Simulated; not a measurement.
# YAl2Ge2: further runs on the relaxed cell

The task here is to estimate one member of a computed series from the others.

Computed with an electronic-structure code (DFT PBEsol, scalar-relativistic, plane waves, PAW, unless a step's input says otherwise).

## The system as given

It takes space group P-3m1 (No. 164, trigonal). Conventional cell: a = 4.236 Å, b = 4.236 Å, c = 6.546 Å, α = 90.00°, β = 90.00°, γ = 120.00°. Around Y (site symmetry -3m) lie 6 Ge at 2.97 Å and 6 Al at 3.37 Å. Al (site symmetry 3m) has 4 Ge at 2.53 to 2.55 Å as nearest neighbours. Ge (site symmetry 3m) has 4 Al at 2.53 to 2.55 Å as nearest neighbours.

Structure file:

```
CELL_PARAMETERS angstrom
4.23607 0.00000 0.00000
-2.11804 3.66855 0.00000
0.00000 0.00000 6.54578
ATOMIC_POSITIONS crystal
Y 0.00000 0.00000 0.00000
Al 0.33333 0.66667 0.64611
Al 0.66667 0.33333 0.35389
Ge 0.33333 0.66667 0.25614
Ge 0.66667 0.33333 0.74386
```

This cell was relaxed beforehand with the same method: volume 20.34 Å³/atom, gap on the mesh none (metal).

Set-up of the first run:

The input, input.yaml:

```yaml
crystal:
  lattice:
    - [4.1932816345, 0.0, 0.0]
    - [-2.0966408173, 3.6314884207, 0.0]
    - [0.0, 0.0, 6.4796603478]
  atoms:
    - { symbol: "Y", position: [0.0, 0.0, 0.0] }
    - { symbol: Al, position: [0.3333333333, 0.6666666667, 0.6461121653] }
    - { symbol: Al, position: [0.6666666667, 0.3333333333, 0.3538878347] }
    - { symbol: Ge, position: [0.3333333333, 0.6666666667, 0.2561357454] }
    - { symbol: Ge, position: [0.6666666667, 0.3333333333, 0.7438642546] }
basis:
  ecutwfc: 420
kpoints:
  mp_grid: { grid: [12, 12, 6] }
hamiltonian:
  xc: pbesol
scf:
  occupations: { method: gaussian, width: 0.1 }
output:
  forces: true
  stress: true
  eigenvalues: true
relax:
  adjacent_minimum: "off"
  f_tol: 0.01
  max_steps: 30
  cell: { stress_tol: 0.1, fix: [volume] }
```

Launch:

```bash
$ dft run input.yaml --threads 1 --pin off --max-ram 2560MiB --backend cpu --events-out ev --progress --plain --runs-dir out
```

Steps of the session up to this table: Point at V/V0 = 0.97; Volume × 1.03; The cell scaled to 0.94 of its volume; Volume × 1.06; The cell scaled to 0.91 of its volume; Point at V/V0 = 1.10; Volume × 0.88.

One table of the session follows, with a row left open; its other results are not shown here.

It belongs to the step «Fit of the equation of state». 

| volume (Å³/atom) | energy above the lowest point (meV/atom) | pressure (GPa) |
| --- | --- | --- |
| 17.903 | 88.3 | 13.03 |
| 18.514 | ? | ? |
| 19.124 | 19.5 | 5.45 |
| 19.734 | 4.6 | 2.49 |
| 20.345 | 0.0 | 0.00 |
| 20.955 | 4.2 | -2.14 |
| 21.565 | 16.0 | -3.98 |
| 22.379 | 41.5 | -6.01 |

Estimate the missing values for volume (Å³/atom) = 18.514.

Worked estimate for «energy above the lowest point (meV/atom)». A straight line through the neighbours (17.903, 88.3) and (19.124, 19.5) gives 88.3 + (19.5 − 88.3) × (18.514 − 17.903) / (19.124 − 17.903) = 53.9; a parabola fitted to 3 rows on both sides gives 47.4.

As computed: energy above the lowest point (meV/atom): 46.7; pressure (GPa): 8.94. In «energy above the lowest point (meV/atom)» the line misses by +7.2 and the parabola by +0.7.

Wall-clock times with 5 atoms in the input, where recorded: PBEsol fixed-volume relaxation (7 runs), 44 to 71 s each; PBEsol cell relaxation, 93 s. They ran on one thread of AMD EPYC 7R43 (Zen 3) or Arm Neoverse V2. The times give a sense of scale, and aren't a controlled comparison. The hosts were shared, so the times are rough. The program was a development build.
